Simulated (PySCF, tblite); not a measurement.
# H7SSeSi4 radical: geometry, infrared bands and EPR parameters

What infrared bands and EPR parameters should H7SSeSi4 radical (`S[Si@H]1[SiH][SiH2][SiH2][Se]1`) show?

The runs use tblite 0.8.0 and PySCF 2.14.0, with density-fitted response routines of our own; the level of theory stands in each step. All values are computed, except where a source is named. Atoms count from 0, in the outputs and in this text.

**1. The starting structure**

13 atoms, charge 0, multiplicity 2; geometry from: force field or distance geometry start.

Bonds of the start (Å): S0–Si1 2.16, Si1–Si2 2.23, Si2–Si3 2.24, Si3–Si4 2.22, Si4–Se5 2.29, Se5–Si1 2.28, S0–H6 1.42, Si1–H7 1.47, Si2–H8 1.47, Si3–H9 1.47, Si3–H10 1.48, Si4–H11 1.47, Si4–H12 1.47.

**2. Optimising the geometry with GFN2-xTB**

Job settings and geometry (Å):

```
{"job": {"kind": "relax", "xc": "GFN2-xTB", "basis": "xTB"}, "charge": 0, "multiplicity": 2}
S      2.515000     0.564700     1.573500
Si     1.800600    -0.558100    -0.121700
Si     0.058800    -1.800800     0.495200
Si    -1.674700    -0.424200     0.166700
Si    -0.769600     1.419100    -0.668700
Se     1.147800     0.857200    -1.786500
H      1.217800     1.045600     1.870700
H      2.893600    -1.429900    -0.587800
H     -0.072400    -2.918600    -0.452800
H     -2.607500    -1.031400    -0.789600
H     -2.354400    -0.134400     1.443500
H     -1.719300     2.069100    -1.590900
H     -0.440000     2.342200     0.430700
```

The run is started by

```console
$ OMP_NUM_THREADS=1 python probes_run.py task.json out
```

This one command runs all jobs of the session in turn.

The program printed:

```text
step      E/eV     max force
  0    -459.56960    2.112
  1    -459.76706    0.943
  2    -459.85860    0.689
  3    -459.89175    0.637
  4    -459.96777    0.672
  5    -460.00255    0.451
  6    -460.03003    0.505
  7    -460.06642    0.487
  8    -460.11076    0.658
  9    -460.14855    0.578
 10    -460.16837    0.256
 11    -460.17464    0.206
 12    -460.17989    0.314
 13    -460.18864    0.385
 14    -460.19774    0.302
 15    -460.20428    0.274
 16    -460.20841    0.198
 17    -460.21137    0.142
 18    -460.21336    0.139
 19    -460.21516    0.118
 20    -460.21691    0.107
 21    -460.21877    0.131
 22    -460.22081    0.143
 23    -460.22274    0.137
 24    -460.22415    0.089
 25    -460.22496    0.067
 26    -460.22552    0.061
 27    -460.22613    0.100
 28    -460.22689    0.121
 29    -460.22779    0.103
 30    -460.22866    0.083
 31    -460.22937    0.074
 32    -460.23003    0.080
 33    -460.23065    0.092
 34    -460.23118    0.075
 35    -460.23164    0.073
 36    -460.23209    0.077
 37    -460.23268    0.110
 38    -460.23365    0.128
 39    -460.23509    0.108
 40    -460.23645    0.085
 41    -460.23721    0.060
 42    -460.23758    0.045
 43    -460.23785    0.046
 44    -460.23823    0.066
 45    -460.23886    0.087
 46    -460.23983    0.102
 47    -460.24108    0.108
 48    -460.24214    0.078
 49    -460.24285    0.063
 50    -460.24321    0.078
 51    -460.24361    0.063
 52    -460.24423    0.079
 53    -460.24527    0.102
 54    -460.24695    0.152
 55    -460.24883    0.135
 56    -460.25051    0.121
 57    -460.24986    0.236
 58    -460.25215    0.105
 59    -460.25289    0.081
 60    -460.25518    0.075
 61    -460.25879    0.130
 62    -460.26189    0.163
 63    -460.26569    0.146
 64    -460.26295    0.533
 65    -460.26964    0.094
 66    -460.27092    0.076
 67    -460.27238    0.159
 68    -460.27357    0.179
 69    -460.27566    0.159
 70    -460.27783    0.135
 71    -460.28015    0.120
 72    -460.28179    0.098
 73    -460.28296    0.105
 74    -460.28398    0.078
 75    -460.28426    0.225
 76    -460.28557    0.067
 77    -460.28622    0.051
 78    -460.28766    0.060
 79    -460.28876    0.071
 80    -460.29069    0.090
 81    -460.29285    0.093
 82    -460.29388    0.149
 83    -460.29442    0.139
 84    -460.29524    0.055
 85    -460.29571    0.056
 86    -460.29655    0.098
 87    -460.29723    0.107
 88    -460.29793    0.091
 89    -460.29848    0.064
 90    -460.29898    0.046
 91    -460.29950    0.055
 92    -460.30005    0.067
 93    -460.30054    0.054
 94    -460.30089    0.041
 95    -460.30102    0.062
 96    -460.30118    0.026
 97    -460.30127    0.024
 98    -460.30142    0.022
 99    -460.30156    0.032
100    -460.30180    0.039
101    -460.30204    0.040
102    -460.30225    0.044
103    -460.30245    0.024
104    -460.30257    0.022
105    -460.30262    0.027
106    -460.30267    0.025
107    -460.30274    0.021
108    -460.30286    0.035
109    -460.30299    0.038
110    -460.30309    0.023
111    -460.30312    0.010
112    -460.30314    0.010
113    -460.30316    0.015
114    -460.30320    0.020
115    -460.30326    0.023
116    -460.30329    0.013
117    -460.30331    0.009
```

The steps of the relaxation: (not every step is listed)

```tsv
step	energy from step 0 (eV)	largest force (eV/Å)
0	0.0000	2.1118
1	-0.1975	0.9426
2	-0.2890	0.6892
3	-0.3222	0.6370
4	-0.3982	0.6720
5	-0.4330	0.4514
6	-0.4604	0.5045
7	-0.4968	0.4870
8	-0.5412	0.6576
18	-0.6438	0.1394
28	-0.6573	0.1213
38	-0.6641	0.1278
48	-0.6725	0.0784
58	-0.6825	0.1050
68	-0.7040	0.1795
78	-0.7181	0.0599
88	-0.7283	0.0906
98	-0.7318	0.0224
108	-0.7333	0.0350
112	-0.7335	0.0105
113	-0.7336	0.0151
114	-0.7336	0.0205
115	-0.7337	0.0227
116	-0.7337	0.0132
117	-0.7337	0.0093
```

Close pairs (by a distance rule), those that changed most:

```tsv
bond	before (Å)	after (Å)	change (Å)
Si3–Si4	2.217	2.339	+0.122
Si1–Si2	2.227	2.325	+0.098
Si2–Si3	2.238	2.334	+0.096
S0–H6	1.415	1.321	-0.094
Si1–Se5	2.281	2.367	+0.086
S0–Si1	2.155	2.179	+0.024
Si4–H11	1.475	1.458	-0.016
Si4–Se5	2.289	2.305	+0.015
```

The next job starts from the end point, and lists it.

**3. Vibrational analysis with GFN2-xTB**

Job settings and geometry (Å):

```
{"job": {"kind": "ir", "xc": "GFN2-xTB", "basis": "xTB"}, "charge": 0, "multiplicity": 2}
S      2.446098     0.103779     1.956230
Si     1.825000    -0.682841     0.020986
Si    -0.104852    -1.897673     0.474233
Si    -1.952618    -0.530443     0.067724
Si    -1.072524     1.504357    -0.678489
Se     1.115941     1.145065    -1.304982
H      2.970729     1.224509     1.493286
H      3.086320    -0.944312    -0.675260
H     -0.007657    -3.183561    -0.246284
H     -2.944734    -1.045306    -0.885999
H     -2.707295    -0.315159     1.310816
H     -1.642270     2.074893    -1.893743
H     -1.016525     2.547178     0.343755
```

The program printed:

```text
mode    cm-1     km/mol
  1      19.6      2.16
  2      34.9      0.38
  3      97.3      7.64
  4     104.7      4.95
  5     142.0      0.40
  6     159.0     24.33
  7     167.3      4.93
  8     256.8     18.61
  9     282.8     18.25
 10     317.3     19.71
 11     319.4     15.29
 12     374.9     23.43
 13     387.2     33.79
 14     414.2     24.97
 15     450.5     11.41
 16     464.0    137.89
 17     480.1     20.35
 18     491.0     95.98
 19     548.6     13.58
 20     559.9     21.64
 21     592.0    307.24
 22     645.8    398.33
 23     681.7     43.93
 24     688.9    197.10
 25     776.3    209.45
 26     818.9    269.88
 27    2109.4    276.82
 28    2174.7    264.18
 29    2181.6    134.73
 30    2208.8    208.65
 31    2256.6    280.59
 32    2284.5    220.84
 33    2487.2     58.39
```

The strongest bands and the atoms that carry them (share of the mass-weighted mode):

```tsv
cm⁻¹	km/mol	atoms
592	307.2	H10 44 %, H7 18 %, H8 12 %
646	398.3	H11 38 %, H12 34 %
776	209.4	H11 43 %, H12 42 %
819	269.9	H10 43 %, H9 41 %
2109	276.8	H8 96 %
2175	264.2	H9 58 %, H10 36 %
2257	280.6	H12 94 %
2284	220.8	H11 95 %
```

**4. g tensor and hyperfine couplings: B3LYP/def2-TZVP-core+pcH-1**

Same as in step 3 but for these lines:

```diff
@@ -1,2 +1,2 @@
-{"job": {"kind": "ir", "xc": "GFN2-xTB", "basis": "xTB"}, "charge": 0, "multiplicity": 2}
+{"job": {"kind": "epr", "basis": "pcH-1"}, "charge": 0, "multiplicity": 2}
 S      2.446098     0.103779     1.956230
```

With the program's defaults for keys left out, this is: UKS B3LYP, def2-TZVP-core on Se, pcH-1 on H S Si, non-relativistic, mean-field spin-orbit, GIAO.

The program printed:

```text
UKS, coarse grid
  cycle   1  E = -3962.01129536  |g| = 1.45e+00
  cycle   2  E = -3962.01186443  |g| = 5.13e-01
  cycle   3  E = -3962.03621139  |g| = 2.72e-01
  cycle   4  E = -3962.07108885  |g| = 9.84e-02
  cycle   5  E = -3962.07575955  |g| = 1.35e-02
  cycle   6  E = -3962.07583227  |g| = 4.97e-03
  cycle   7  E = -3962.07585083  |g| = 1.37e-03
  cycle   8  E = -3962.07585146  |g| = 5.88e-04
UKS, final grid
  cycle   1  E = -3962.07586513  |g| = 5.29e-04
  cycle   2  E = -3962.07586498  |g| = 7.36e-04
  cycle   3  E = -3962.07586531  |g| = 6.29e-05
  cycle   4  E = -3962.07586531  |g| = 2.90e-05
E = -3962.07586531 Eh   <S^2> = 0.7530 (exact 0.7500)
g shifts (ppm)      1          2          3
  rmc          -137       -137       -137
  gc             34         31         32
  oz_so       -3378      -1119       4245
  total       -3479      -1223       4140
hyperfine (MHz)  atom isotope    a_iso     a_fc   dipolar eigenvalues
    0   33S       4.89       4.95     -0.52     -0.15      0.67
    1  29Si     -22.08     -21.89     -6.75      1.72      5.03
    2  29Si    -377.82    -378.88   -166.05     82.25     83.80
    3  29Si     -41.15     -41.31     -7.56      3.49      4.08
    4  29Si     -25.70     -26.02     -3.43      1.67      1.76
    5  77Se      -3.01      -3.56    -30.95    -30.66     61.61
    6    1H       3.48       3.47     -0.82     -0.53      1.35
    7    1H       7.06       7.06     -1.47     -1.00      2.46
    8    1H       3.27       3.25     -9.60      1.96      7.65
    9    1H      31.14      31.15     -1.72     -0.99      2.71
   10    1H      10.51      10.52     -2.17     -1.46      3.62
   11    1H       3.34       3.36     -0.87     -0.24      1.11
   12    1H      -0.43      -0.42     -0.85     -0.35      1.20
```

Run time: 3.7 min. Hardware: 1 thread of Intel Xeon at 2.60GHz, shared host; peak memory 1.6 GiB.

Principal g values 1.99884, 2.00110, 2.00646; g(iso) = 2.00213, against 2.00232 for a free electron.

Hyperfine couplings, nucleus by nucleus at this fixed geometry (no averaging over rotations):

```tsv
nuclei	isotope	a(iso) (MHz)	a(iso) (G, at g = 2.0023)	largest dipolar term (MHz)
Si2	29Si	-377.8	-134.8	-166.1
Si3	29Si	-41.1	-14.7	-7.6
H9	1H	31.1	11.1	2.7
Si4	29Si	-25.7	-9.2	-3.4
Si1	29Si	-22.1	-7.9	-6.7
H10	1H	10.5	3.8	3.6
H7	1H	7.1	2.5	2.5
S0	33S	4.9	1.7	0.7
H6	1H	3.5	1.2	1.3
H11	1H	3.3	1.2	1.1
H8	1H	3.3	1.2	-9.6
Se5	77Se	-3.0	-1.1	61.6
H12	1H	-0.4	-0.2	1.2
```

Mulliken spin populations:

S0 0.00; Si1 -0.01; Si2 0.93; Si3 0.00; Si4 0.02; Se5 0.06; H6 0.00; H7 0.00; H8 -0.01; H9 0.02; H10 0.00; H11 0.00; H12 0.00

In first order the couplings over 0.8 MHz of 1H give 64 distinct lines over 21.0 G.

The fields below are evaluated on a grid from the run's orbitals.

ELF in a plane through or near 4 of the atoms.

Ten even steps from ' ' (0.00) to '@' (1.00):
```
                                                        
                                                        
                                                        
                                                        
                  ::----..      ........                
                ::++####++::....::--==++==::            
                ..**%%%%##**++--  ..++%%##--            
                ..++####**##%%..####..**==..            
                ..==####++**##==....::++::              
            ..::::::**##++::::--##@@@@##::              
          ..====--++**--==..  ..++++--++##%%##==..      
          ..++++  --..%%%%++==**##--::%%@@@@@@@@++      
            ::--==**@@@@++..::##%%****@@@@@@@@@@**      
              ..::==++==::....==++--::**@@@@@@%%--      
                    ..**@@@@@@##--      ::==--..        
                    ::@@@@@@@@@@--                      
                    ..##@@@@@@%%::                      
                      ..==++==::                        
                                                        
                                                        
```
The map spans 11.4 Å across and 11.5 Å up, centred on the molecule. Atoms in the plane (x, y in Å): Si1 (-1.8, -0.5), Si4 (1.3, 1.4), H8 (-0.2, -3.1), H9 (3.0, -1.3).

On the surface of density 0.002 e/bohr³ the electrostatic potential runs from -0.82 V near S0 to 1.40 V near Si4.

The spin density lies nearest to Si2 68 %; H8 10 %; Se5 6 %.

**5. What came out**

| quantity | value |
| --- | --- |
| strongest single infrared mode (GFN2-xTB) | 646 cm⁻¹, 398 km/mol |
| zero-point energy (GFN2-xTB) | 37.1 kcal/mol |
| g(iso) (B3LYP) | 2.00213 |
| ⟨S²⟩ | 0.753 (exact 0.75) |
| largest a(iso) | 29Si on Si2, -377.8 MHz |
| potential on the surface of density 0.002 e/bohr³, 1st and 99th percentile | -0.82 V and 1.40 V |

In words: Over 117 steps the energy fell by 0.734 eV; of the close pairs, Si3–Si4 changed most, 2.217 to 2.339 Å. All 33 modes are real, so the xTB geometry is a minimum. The strongest single mode, at 646 cm⁻¹, moves mainly H11 and H12. Unscaled tight-binding wavenumbers are off by several per cent, some by more. Its intensities can rank the bands wrongly. Most of the unpaired spin sits on Si2 (0.93 e). The isotropic g lies 0.2 ppt below the free-electron value. The hyperfine terms hold no scalar relativity, which the heavier nuclei need. These values are for one conformer; the search (at its own cheap level) found 1 more, at 0.22 kcal/mol, and measured spectra average over such forms.
